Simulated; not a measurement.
# SiC2: a trial structure relaxed, part 2 of 3

Aim: relax a trial structure of SiC2 and see where it ends.

DFT PBE, scalar-relativistic, plane waves, PAW.

## (4) A loose first relaxation

Contents of input.yaml:

```yaml
crystal:
  lattice:
    - [-1.25304703, 2.20865283, 1.90745763]
    - [1.25304703, -2.20865283, 1.90745763]
    - [1.25304703, 2.20865283, -1.90745763]
  atoms:
    - { symbol: Si, position: [0.42404588, 0.42404588, 0.0] }
    - { symbol: C, position: [0.81070665, 0.06574088, 0.74496578] }
    - { symbol: C, position: [0.3207751, 0.06574088, 0.25503422] }
basis:
  ecutwfc: 420
kpoints:
  mp_grid: { grid: [8, 8, 8] }
hamiltonian:
  xc: pbe
scf:
  occupations: { method: gaussian, width: 0.1 }
  lower_state_search: "off"
output:
  forces: true
  stress: true
  eigenvalues: true
relax:
  adjacent_minimum: "off"
  f_tol: 0.04
  max_steps: 70
  cell: { stress_tol: 0.4 }
```

Started as:

```sh
dft run input.yaml --threads 1 --pin off --max-ram 2560MiB --backend cpu --events-out ev --progress --plain --runs-dir out
```

What it wrote:

```text
Warning: RAYON_NUM_THREADS=1 ignored (pool sized by the plan → 1); use --threads N
Engine: dft, aarch64-unknown-linux-gnu
Pseudopotentials: kind: paw
Pseudopotential: Si, paw, valence charge 4, recommended cutoff 420 eV (normal), Si.paw
Pseudopotential: C, paw, valence charge 4, recommended cutoff 420 eV (normal), C.paw
Functional definition: PBE
  parameter kappa = 0.804
  parameter beta = 0.06672455060314922
  exchange = pbe_x(kappa = kappa, mu = beta*pi^2/3)
  correlation = pbe_c(beta = beta)
Crystal: 3 atoms, lattice volume = 21.116 Å³
Basis set: ecut = 420 eV, 421 PW (Γ), exchange–correlation on 48×48×48 points (8 copies of the dense FFT grid, shifted against one another)
Bands: 10, of which v1, the nominal top of the filled ones, is band 6 counted from 1 (5 counted from 0)
Symmetry: 4 space group operations
Space group: Imm2 (ITA 44), of the structure as read, at distance tolerance 2.8e-5 Å
k-points: 95 of 512 (time reversal used)
Non-local potential: Si, projectors of the file, l = 0: 2, l = 1: 2, l = 2: 2
Non-local potential: C, projectors of the file, l = 0: 2, l = 1: 2, l = 2: 1
PAW form: soft (Blöchl's): semilocal exchange-correlation on the pseudo side does not see the compensation charge
PAW one-centre angular grid: Si, 110 points (default); XC on 64 Gauss nodes
PAW one-centre angular grid: C, 110 points (default); XC on 64 Gauss nodes
Initial density: superposition of atomic densities (neutral atoms: chi_scale 0, normalization atom), corrected by the library's trained network
Initial wavefunctions: pseudopotential atomic-orbital guess
Functional: x = pbe(κ = 0.804, μ = 0.2195149727645171), c = pbe(β = 0.06672455060314922)
SCF iter   1: F=—  HF=-1129.179621 eV  |F-HF|=—  |Δ(HF+E_count)|=         —  Δρ=9.75e-3  dr2=1.07e-2  ethr=1.77e-3  ⟨swp⟩=5.4  Hψ=6911  notcnv=0
preconditioner: auto → none  [metal: Δε(μ)=0.031 eV  Ē_g=13.287 eV  σ=0.100 eV  W_gap=0.17  n_scr=4 (ndim 8)  ℏωp=28.0 eV  f_vac=0.000  D(μ)=1.21/eV (n_scr^D=14)  sad-step TF]
SCF iter   2: F=—  HF=-1129.178454 eV  |F-HF|=—  |Δ(HF+E_count)|=   1.17e-3  Δρ=5.56e-3  dr2=3.83e-3  ethr=8.90e-5  ⟨swp⟩=1.0  Hψ=1710  notcnv=0
SCF iter   3: F=—  HF=-1129.177727 eV  |F-HF|=—  |Δ(HF+E_count)|=   7.27e-4  Δρ=4.90e-4  dr2=3.58e-5  ethr=3.20e-5  ⟨swp⟩=2.0  Hψ=1500  notcnv=0
SCF iter   4: F=—  HF=-1129.177732 eV  |F-HF|=—  |Δ(HF+E_count)|=   5.27e-6  Δρ=1.38e-4  dr2=3.23e-6  ethr=2.98e-7  ⟨swp⟩=2.4  Hψ=1457  notcnv=0
SCF iter   5: F=—  HF=-1129.177732 eV  |F-HF|=—  |Δ(HF+E_count)|=   2.52e-7  Δρ=5.29e-5  dr2=4.58e-7  ethr=2.69e-8  ⟨swp⟩=2.4  Hψ=1434  notcnv=0
SCF iter   6: F=-1129.177732 eV  HF=-1129.177732 eV  |F-HF|=4.61e-9  |Δ(HF+E_count)|=   1.07e-8  Δρ=1.34e-5  dr2=3.32e-8  ethr=8.33e-10  ⟨swp⟩=6.3  Hψ=4831  notcnv=0
SCF 1 converged in 6 iterations: F = -1129.177732 eV  dr2 = 3.32e-8
relax step   1: F+E_penalty+E_count = -1129.17773236 eV  Δ(F+E_penalty+E_count) = +0.000e0 eV  max|allowed force component| = 2.665e0 eV/Å  Δτ_max = 0.0000 Å  P = +127.730 GPa  Ω = 21.116 Å³  (6 SCF iters, dr2 threshold 1.00e-7 eV, accepted)
[... from here on, the SCF cycles and remarks between the steps are left out ...]
relax step   2: F+E_penalty+E_count = -1130.65503012 eV  Δ(F+E_penalty+E_count) = -1.477e0 eV  max|allowed force component| = 1.264e0 eV/Å  Δτ_max = 0.0023 Å  P = +73.886 GPa  Ω = 23.325 Å³  energy of the carried Pulay correction = -6.556e-3 eV  (6 SCF iters, dr2 threshold 3.00e-7 eV, accepted)
relax step   3: F+E_penalty+E_count = -1131.50594153 eV  Δ(F+E_penalty+E_count) = -8.509e-1 eV  max|allowed force component| = 3.847e-1 eV/Å  Δτ_max = 0.0041 Å  P = +36.508 GPa  Ω = 25.587 Å³  energy of the carried Pulay correction = -1.263e-2 eV  (6 SCF iters, dr2 threshold 3.00e-7 eV, accepted)
relax step   4: F+E_penalty+E_count = -1131.90175796 eV  Δ(F+E_penalty+E_count) = -3.958e-1 eV  max|allowed force component| = 1.637e-1 eV/Å  Δτ_max = 0.0044 Å  P = +13.238 GPa  Ω = 27.625 Å³  energy of the carried Pulay correction = -1.763e-2 eV  (6 SCF iters, dr2 threshold 3.00e-7 eV, accepted)
relax step   5: F+E_penalty+E_count = -1132.18835550 eV  Δ(F+E_penalty+E_count) = -2.866e-1 eV  max|allowed force component| = 3.015e-1 eV/Å  Δτ_max = 0.0023 Å  P = +2.387 GPa  Ω = 28.652 Å³  energy of the carried Pulay correction = -1.999e-2 eV  (6 SCF iters, dr2 threshold 3.00e-7 eV, accepted)
relax step   6: F+E_penalty+E_count = -1132.43086093 eV  Δ(F+E_penalty+E_count) = -2.425e-1 eV  max|allowed force component| = 7.304e-2 eV/Å  Δτ_max = 0.0089 Å  P = -2.492 GPa  Ω = 28.849 Å³  energy of the carried Pulay correction = -2.044e-2 eV  (6 SCF iters, dr2 threshold 3.00e-7 eV, accepted)
relax step   7: F+E_penalty+E_count = -1132.70427907 eV  Δ(F+E_penalty+E_count) = -2.734e-1 eV  max|allowed force component| = 7.645e-1 eV/Å  Δτ_max = 0.0220 Å  P = -8.103 GPa  Ω = 28.851 Å³  energy of the carried Pulay correction = -2.044e-2 eV  (6 SCF iters, dr2 threshold 3.00e-7 eV, accepted)
relax step   8: F+E_penalty+E_count = -1133.04264442 eV  Δ(F+E_penalty+E_count) = -3.384e-1 eV  max|allowed force component| = 1.798e0 eV/Å  Δτ_max = 0.0450 Å  P = -6.666 GPa  Ω = 27.946 Å³  energy of the carried Pulay correction = -1.838e-2 eV  (6 SCF iters, dr2 threshold 3.00e-7 eV, accepted)
relax step   9: F+E_penalty+E_count = -1133.38563046 eV  Δ(F+E_penalty+E_count) = -3.430e-1 eV  max|allowed force component| = 1.917e0 eV/Å  Δτ_max = 0.0872 Å  P = +0.938 GPa  Ω = 26.911 Å³  energy of the carried Pulay correction = -1.592e-2 eV  (6 SCF iters, dr2 threshold 3.00e-7 eV, accepted)
relax step  10: F+E_penalty+E_count = -1133.99959139 eV  Δ(F+E_penalty+E_count) = -6.140e-1 eV  max|allowed force component| = 1.894e0 eV/Å  Δτ_max = 0.1651 Å  P = +26.089 GPa  Ω = 26.097 Å³  energy of the carried Pulay correction = -1.392e-2 eV  (6 SCF iters, dr2 threshold 3.00e-7 eV, accepted)
relax step  11: F+E_penalty+E_count = -1134.63883918 eV  Δ(F+E_penalty+E_count) = -6.392e-1 eV  max|allowed force component| = 1.856e0 eV/Å  Δτ_max = 0.0185 Å  P = +7.938 GPa  Ω = 27.044 Å³  energy of the carried Pulay correction = -1.625e-2 eV  (6 SCF iters, dr2 threshold 3.00e-7 eV, accepted)
relax step  12: F+E_penalty+E_count = -1134.26308246 eV  Δ(F+E_penalty+E_count) = +3.758e-1 eV  max|allowed force component| = 9.711e0 eV/Å  Δτ_max = 0.1129 Å  P = +15.986 GPa  Ω = 27.171 Å³  energy of the carried Pulay correction = -1.655e-2 eV  (6 SCF iters, dr2 threshold 3.00e-7 eV, rejected (line search))
relax step  13: F+E_penalty+E_count = -1134.81177298 eV  Δ(F+E_penalty+E_count) = -1.729e-1 eV  max|allowed force component| = 1.499e0 eV/Å  Δτ_max = 0.0196 Å  P = +0.445 GPa  Ω = 27.429 Å³  energy of the carried Pulay correction = -1.717e-2 eV  (7 SCF iters, accepted)
relax step  14: F+E_penalty+E_count = -1134.95365077 eV  Δ(F+E_penalty+E_count) = -1.419e-1 eV  max|allowed force component| = 7.867e-2 eV/Å  Δτ_max = 0.1000 Å  P = -4.988 GPa  Ω = 27.718 Å³  energy of the carried Pulay correction = -1.785e-2 eV  (6 SCF iters, dr2 threshold 3.00e-7 eV, accepted)
relax step  15: F+E_penalty+E_count = -1134.96932547 eV  Δ(F+E_penalty+E_count) = -1.567e-2 eV  max|allowed force component| = 1.227e-2 eV/Å  Δτ_max = 0.0049 Å  P = -0.568 GPa  Ω = 27.039 Å³  energy of the carried Pulay correction = -1.623e-2 eV  (6 SCF iters, dr2 threshold 3.00e-7 eV, accepted)
relax step  16: F+E_penalty+E_count = -1134.96977124 eV  Δ(F+E_penalty+E_count) = -4.458e-4 eV  max|allowed force component| = 5.360e-3 eV/Å  Δτ_max = 0.0004 Å  P = -0.049 GPa  Ω = 26.995 Å³  energy of the carried Pulay correction = -1.613e-2 eV  (6 SCF iters, dr2 threshold 3.00e-7 eV, accepted)
relax step  17: F+E_penalty+E_count = -1135.12069523 eV  Δ(F+E_penalty+E_count) = -1.509e-1 eV  max|allowed force component| = 4.026e-2 eV/Å  Δτ_max = 0.0000 Å  P = +4.184 GPa  Ω = 26.995 Å³  stress off target by 8.25e0 GPa  SCF on the basis re-selected at this cell (its energy is not comparable with the rows above)  (6 SCF iters)
relax step  18: F+E_penalty+E_count = -1135.14679263 eV  Δ(F+E_penalty+E_count) = -2.610e-2 eV  max|allowed force component| = 7.304e-2 eV/Å  Δτ_max = 0.0032 Å  P = +1.293 GPa  Ω = 27.785 Å³  energy of the carried Pulay correction = -1.903e-3 eV  (6 SCF iters, dr2 threshold 3.00e-7 eV, accepted)
relax step  19: F+E_penalty+E_count = -1135.15077572 eV  Δ(F+E_penalty+E_count) = -3.983e-3 eV  max|allowed force component| = 6.735e-2 eV/Å  Δτ_max = 0.0127 Å  P = +0.976 GPa  Ω = 28.018 Å³  energy of the carried Pulay correction = -2.540e-3 eV  (6 SCF iters, dr2 threshold 3.00e-7 eV, accepted)
relax step  20: F+E_penalty+E_count = -1135.15171121 eV  Δ(F+E_penalty+E_count) = -9.355e-4 eV  max|allowed force component| = 2.268e-2 eV/Å  Δτ_max = 0.0090 Å  P = +0.111 GPa  Ω = 28.304 Å³  energy of the carried Pulay correction = -3.419e-3 eV  (6 SCF iters, dr2 threshold 3.00e-7 eV, accepted)
relax step  21: F+E_penalty+E_count = -1135.15038929 eV  Δ(F+E_penalty+E_count) = +1.322e-3 eV  max|allowed force component| = 2.941e-1 eV/Å  Δτ_max = 0.0136 Å  P = +0.201 GPa  Ω = 28.384 Å³  energy of the carried Pulay correction = -3.664e-3 eV  (6 SCF iters, dr2 threshold 3.00e-7 eV, rejected (line search))
relax step  22: F+E_penalty+E_count = -1135.15181219 eV  Δ(F+E_penalty+E_count) = -1.010e-4 eV  max|allowed force component| = 1.196e-2 eV/Å  Δτ_max = 0.0037 Å  P = +0.186 GPa  Ω = 28.339 Å³  energy of the carried Pulay correction = -3.528e-3 eV  (6 SCF iters, accepted)
relax step  23: F+E_penalty+E_count = -1135.15181497 eV  Δ(F+E_penalty+E_count) = -2.779e-6 eV  max|allowed force component| = 1.372e-2 eV/Å  Δτ_max = 0.0208 Å  P = +0.063 GPa  Ω = 28.626 Å³  energy of the carried Pulay correction = -4.468e-3 eV  (6 SCF iters, dr2 threshold 3.00e-7 eV, accepted)
relax step  24: F+E_penalty+E_count = -1135.16012069 eV  Δ(F+E_penalty+E_count) = -8.306e-3 eV  max|allowed force component| = 6.362e-2 eV/Å  Δτ_max = 0.0726 Å  P = +0.312 GPa  Ω = 29.519 Å³  energy of the carried Pulay correction = -7.936e-3 eV  (6 SCF iters, accepted)
relax step  25: F+E_penalty+E_count = -1135.17482929 eV  Δ(F+E_penalty+E_count) = -1.471e-2 eV  max|allowed force component| = 1.690e-1 eV/Å  Δτ_max = 0.0736 Å  P = -0.568 GPa  Ω = 30.591 Å³  energy of the carried Pulay correction = -1.303e-2 eV  (6 SCF iters, dr2 threshold 3.00e-7 eV, accepted)
relax step  26: F+E_penalty+E_count = -1135.17959169 eV  Δ(F+E_penalty+E_count) = -4.762e-3 eV  max|allowed force component| = 1.360e-1 eV/Å  Δτ_max = 0.0075 Å  P = +1.044 GPa  Ω = 31.107 Å³  energy of the carried Pulay correction = -1.539e-2 eV  (6 SCF iters, dr2 threshold 3.00e-7 eV, accepted)
relax step  27: F+E_penalty+E_count = -1135.17809761 eV  Δ(F+E_penalty+E_count) = +1.494e-3 eV  max|allowed force component| = 1.571e-1 eV/Å  Δτ_max = 0.0052 Å  P = -0.979 GPa  Ω = 31.747 Å³  energy of the carried Pulay correction = -1.824e-2 eV  (6 SCF iters, dr2 threshold 3.00e-7 eV, accepted)
relax step  28: F+E_penalty+E_count = -1135.17380886 eV  Δ(F+E_penalty+E_count) = +4.289e-3 eV  max|allowed force component| = 1.508e-1 eV/Å  Δτ_max = 0.0310 Å  P = -1.126 GPa  Ω = 31.919 Å³  energy of the carried Pulay correction = -1.905e-2 eV  (6 SCF iters, dr2 threshold 3.00e-7 eV, rejected (line search))
relax step  29: F+E_penalty+E_count = -1135.17976543 eV  Δ(F+E_penalty+E_count) = -1.668e-3 eV  max|allowed force component| = 8.359e-3 eV/Å  Δτ_max = 0.0059 Å  P = -0.014 GPa  Ω = 31.692 Å³  energy of the carried Pulay correction = -1.801e-2 eV  (6 SCF iters, accepted)
relax step  30: F+E_penalty+E_count = -1135.22864466 eV  Δ(F+E_penalty+E_count) = -4.888e-2 eV  max|allowed force component| = 1.382e-2 eV/Å  Δτ_max = 0.0000 Å  P = +0.985 GPa  Ω = 31.692 Å³  stress off target by 2.80e0 GPa  SCF on the basis re-selected at this cell (its energy is not comparable with the rows above)  (6 SCF iters)
relax step  31: F+E_penalty+E_count = -1135.23722529 eV  Δ(F+E_penalty+E_count) = -8.581e-3 eV  max|allowed force component| = 6.445e-2 eV/Å  Δτ_max = 0.0005 Å  P = +0.926 GPa  Ω = 32.149 Å³  energy of the carried Pulay correction = -1.003e-3 eV  (6 SCF iters, dr2 threshold 3.00e-7 eV, accepted)
relax step  32: F+E_penalty+E_count = -1135.24711964 eV  Δ(F+E_penalty+E_count) = -9.894e-3 eV  max|allowed force component| = 5.072e-2 eV/Å  Δτ_max = 0.0021 Å  P = +0.823 GPa  Ω = 32.844 Å³  energy of the carried Pulay correction = -2.738e-3 eV  (6 SCF iters, dr2 threshold 3.00e-7 eV, accepted)
relax step  33: F+E_penalty+E_count = -1135.25212367 eV  Δ(F+E_penalty+E_count) = -5.004e-3 eV  max|allowed force component| = 8.307e-2 eV/Å  Δτ_max = 0.0022 Å  P = +0.041 GPa  Ω = 33.884 Å³  energy of the carried Pulay correction = -5.875e-3 eV  (6 SCF iters, dr2 threshold 3.00e-7 eV, accepted)
relax step  34: F+E_penalty+E_count = -1135.25204278 eV  Δ(F+E_penalty+E_count) = +8.088e-5 eV  max|allowed force component| = 1.166e-1 eV/Å  Δτ_max = 0.0037 Å  P = +1.055 GPa  Ω = 34.630 Å³  energy of the carried Pulay correction = -8.551e-3 eV  (6 SCF iters, dr2 threshold 3.00e-7 eV, accepted)
relax step  35: F+E_penalty+E_count = -1135.24008383 eV  Δ(F+E_penalty+E_count) = +1.196e-2 eV  max|allowed force component| = 7.727e-1 eV/Å  Δτ_max = 0.0096 Å  P = +0.019 GPa  Ω = 35.902 Å³  energy of the carried Pulay correction = -1.408e-2 eV  (6 SCF iters, dr2 threshold 3.00e-7 eV, rejected (line search))
relax step  36: F+E_penalty+E_count = -1135.25179815 eV  Δ(F+E_penalty+E_count) = +2.446e-4 eV  max|allowed force component| = 2.653e-2 eV/Å  Δτ_max = 0.0018 Å  P = -0.014 GPa  Ω = 35.003 Å³  energy of the carried Pulay correction = -1.004e-2 eV  (6 SCF iters, accepted)
relax step  37: F+E_penalty+E_count = -1135.26904091 eV  Δ(F+E_penalty+E_count) = -1.724e-2 eV  max|allowed force component| = 3.334e-2 eV/Å  Δτ_max = 0.0000 Å  P = +0.169 GPa  Ω = 35.003 Å³  stress off target by 8.65e-1 GPa  SCF on the basis re-selected at this cell (its energy is not comparable with the rows above)  (6 SCF iters)
relax step  38: F+E_penalty+E_count = -1135.27072345 eV  Δ(F+E_penalty+E_count) = -1.683e-3 eV  max|allowed force component| = 1.092e-2 eV/Å  Δτ_max = 0.0004 Å  P = +0.167 GPa  Ω = 35.513 Å³  energy of the carried Pulay correction = -9.580e-4 eV  (6 SCF iters, dr2 threshold 3.00e-7 eV, accepted)
relax step  39: F+E_penalty+E_count = -1135.27114717 eV  Δ(F+E_penalty+E_count) = -4.237e-4 eV  max|allowed force component| = 2.912e-2 eV/Å  Δτ_max = 0.0003 Å  P = +0.149 GPa  Ω = 36.261 Å³  energy of the carried Pulay correction = -2.566e-3 eV  (6 SCF iters, dr2 threshold 3.00e-7 eV, accepted)
relax step  40: F+E_penalty+E_count = -1135.27075546 eV  Δ(F+E_penalty+E_count) = +3.917e-4 eV  max|allowed force component| = 5.369e-3 eV/Å  Δτ_max = 0.0002 Å  P = -0.006 GPa  Ω = 36.474 Å³  energy of the carried Pulay correction = -3.071e-3 eV  (6 SCF iters, accepted)
relax step  41: F+E_penalty+E_count = -1135.27455143 eV  Δ(F+E_penalty+E_count) = -3.796e-3 eV  max|allowed force component| = 7.461e-3 eV/Å  Δτ_max = 0.0000 Å  P = +0.019 GPa  Ω = 36.474 Å³  stress off target by 1.84e-1 GPa  SCF on the basis re-selected at this cell (its energy is not comparable with the rows above)  (6 SCF iters)
basis re-selected at this cell: Δ(F+E_penalty+E_count) = -3.796e-3 eV, ΔP = +0.025 GPa vs the last step (what re-selecting the basis moved, of the pressure what is left beyond the Pulay correction that the steps carried, after the strain that the cell walked since its last selection, with what the two solves' SCF thresholds leave and, on support functions, any second-order correction that the steps lacked; it is no measure of the basis error at this ecutwfc). The dense FFT grid was sized anew with the basis: this SCF ran on 30×30×30 points, the steps before it on 27×27×27, so part of this shift can come from that change (see relax.cell in the input reference). This SCF's stress stands 1.84e-1 GPa from its target on what of the cell is left free (relax.cell.stress_tol is 4.00e-1 GPa) and its largest allowed force component is 7.46e-3 eV/Å (relax.f_tol is 4.00e-2 eV/Å): within both
SCF converged after 6 iterations
Free energy (F): -1135.274551 eV
Harris-Foulkes:  -1135.274551 eV  (|F-HF|=2.27e-13)
Internal energy: -1135.272571 eV  (E = F + TS)
E sigma→0 (E₀):  -1135.273561 eV
Entropy (-TS):   -0.001981 eV (-0.660 meV/atom)
Fermi energy:    6.697991 eV
--- Per-component energies (eV) ---
  E_band       = -2.289334
  E_kinetic    = 219.013067
  E_local      = -308.098749  (includes V_loc(G=0)·N_el)
  E_nonlocal   = 80.048470
  E_hartree    = 93.411112
  E_xc         = -150.756096
  E_vxc        = -165.057675  (∫ρ·V_xc dr)
  E_paw        = -710.579296  (= ΣΔE_a)
  E_vpaw       = -15.016688  (= ΣTr[D̂ρ^β])
  E_aug_tail   = 0.000020  (compensation charges beyond the density's cutoff)
  E_ewald      = -358.311098
  E_smearing   = -0.001981  (= −TS)
  E_closure    = 0.000000  (closes the sum)
  Σ components = -1135.274551   (vs F -1135.274551, Δ=0.00e0)
--- Forces (eV/Å), atoms counted from 1 ---
  atom   1  Si     0.00000000     0.00000000     0.00061762
  atom   2  C      0.00000000     0.00746055    -0.00030884
  atom   3  C      0.00000000    -0.00746055    -0.00030884
  max |Σ_I F_I| component: 6.25e-8 eV/Å
--- Stress (GPa, compression-positive) ---
       -0.021596       0.000000       0.000000
        0.000000      -0.105447       0.000000
        0.000000       0.000000       0.183860
  P = ⅓ Tr σ = 0.0189 GPa (0.189 kbar)
--- Band table (eV; the first three rows and the last of 95) ---
  k-point 0: bands = ["-9.4277", "-2.3598", "-0.8800", "3.2675", "4.1111", "8.0442", "9.3234", "9.3919", "9.8703", "14.3776"]
  k-point 1: bands = ["-9.1205", "-3.1110", "0.1908", "3.2014", "3.4970", "6.9455", "8.2170", "10.0199", "10.7294", "14.7515"]
  k-point 2: bands = ["-8.2726", "-3.8095", "0.8195", "2.5478", "3.9531", "5.0223", "6.2503", "11.1465", "11.1900", "14.9562"]
  k-point 94: bands = ["-8.8605", "-2.5264", "-1.3560", "-0.0546", "3.8757", "10.0187", "10.3884", "11.2240", "11.3799", "14.2517"]
--- Relaxed structure (37 steps of the walk, 33 accepted, 4 SCFs on fresh bases) ---
  F+E_penalty+E_count = -1135.27455143 eV   max|allowed force component| = 7.461e-3 eV/Å   (the final SCF, on the basis selected at the relaxed cell)
  cell:  # Å, volume = 36.4739 Å³
    - [-1.4193064010307712, 1.960162405337356, 3.2775885152547883]
    - [1.4193064010307712, -1.960162405337356, 3.2775885152547883]
    - [1.4193064010307712, 1.960162405337356, -3.2775885152547883]
  atoms:
    - { symbol: Si, position: [0.5184975136181469, 0.5184975136181469, 3.272589691353482e-20] }
    - { symbol: C, position: [0.8480886068845904, 0.01851506069092658, 0.8295735461936639] }
    - { symbol: C, position: [0.18894151449726254, 0.018515060690926528, 0.17042645380633598] }
```

Wall time 2.7 min (1 thread of Arm Neoverse V1, shared host); peak memory 0.34 GiB.

Relaxation path:

| step | energy from step 1 (eV/cell) | largest force component (eV/Å) | pressure (GPa) | volume (Å³) |
| --- | --- | --- | --- | --- |
| 1 | 0.0000 | 2.6648 | 127.73 | 21.12 |
| 2 | -1.4773 | 1.2639 | 73.89 | 23.32 |
| 3 | -2.3282 | 0.3847 | 36.51 | 25.59 |
| 4 | -2.7240 | 0.1637 | 13.24 | 27.63 |
| 5 | -3.0106 | 0.3015 | 2.39 | 28.65 |
| 6 | -3.2531 | 0.0730 | -2.49 | 28.85 |
| 7 | -3.5265 | 0.7645 | -8.10 | 28.85 |
| 8 | -3.8649 | 1.7979 | -6.67 | 27.95 |
| 9 | -4.2079 | 1.9172 | 0.94 | 26.91 |
| 10 | -4.8219 | 1.8942 | 26.09 | 26.10 |
| 11 | -5.4611 | 1.8565 | 7.94 | 27.04 |
| 12 | -5.0853 | 9.7108 | 15.99 | 27.17 |
| 13 | -5.6340 | 1.4990 | 0.45 | 27.43 |
| 14 | -5.7759 | 0.0787 | -4.99 | 27.72 |
| 15 | -5.7916 | 0.0123 | -0.57 | 27.04 |
| 16 | -5.7920 | 0.0054 | -0.05 | 26.99 |
| 17 | -5.9430 | 0.0403 | 4.18 | 26.99 |
| 18 | -5.9691 | 0.0730 | 1.29 | 27.78 |
| 19 | -5.9730 | 0.0674 | 0.98 | 28.02 |
| 20 | -5.9740 | 0.0227 | 0.11 | 28.30 |
| 21 | -5.9727 | 0.2941 | 0.20 | 28.38 |
| 22 | -5.9741 | 0.0120 | 0.19 | 28.34 |
| 23 | -5.9741 | 0.0137 | 0.06 | 28.63 |
| 24 | -5.9824 | 0.0636 | 0.31 | 29.52 |
| 25 | -5.9971 | 0.1690 | -0.57 | 30.59 |
| 26 | -6.0019 | 0.1360 | 1.04 | 31.11 |
| 27 | -6.0004 | 0.1571 | -0.98 | 31.75 |
| 28 | -5.9961 | 0.1508 | -1.13 | 31.92 |
| 29 | -6.0020 | 0.0084 | -0.01 | 31.69 |
| 30 | -6.0509 | 0.0138 | 0.99 | 31.69 |
| 31 | -6.0595 | 0.0644 | 0.93 | 32.15 |
| 32 | -6.0694 | 0.0507 | 0.82 | 32.84 |
| 33 | -6.0744 | 0.0831 | 0.04 | 33.88 |
| 34 | -6.0743 | 0.1166 | 1.05 | 34.63 |
| 35 | -6.0624 | 0.7727 | 0.02 | 35.90 |
| 36 | -6.0741 | 0.0265 | -0.01 | 35.00 |
| 37 | -6.0913 | 0.0333 | 0.17 | 35.00 |
| 38 | -6.0930 | 0.0109 | 0.17 | 35.51 |
| 39 | -6.0934 | 0.0291 | 0.15 | 36.26 |
| 40 | -6.0930 | 0.0054 | -0.01 | 36.47 |
| 41 | -6.0968 | 0.0075 | 0.02 | 36.47 |

Step 1 is the start. Steps 17, 30, 37, 41 each repeat the geometry before them on a plane-wave basis chosen anew, so the energy can jump there without any move. Steps 12, 21, 28, 35 were tried and not accepted. The walk judges its steps with a correction for the finite basis (Pulay term) that this column leaves out, so accepted steps can climb here and lower ones be refused.

Lengths and angles in the start's conventional setting:

|  | before | after | change |
| --- | --- | --- | --- |
| a (Å) | 2.506 | 2.839 | +13.3 % |
| b (Å) | 4.417 | 3.920 | -11.3 % |
| c (Å) | 3.815 | 6.555 | +71.8 % |
| volume (Å³/atom) | 7.04 | 12.16 | +72.7 % |
| shortest distance (Å) | 1.742 | 1.336 | -23.3 % |
| space group (0.01 Å) | Imm2 | Immm | changed |

The end holds layers, chains or molecules that no bond joins, and this functional has no dispersion term, so the space between them comes out too large.

(Part 2 of 3 ends here.)
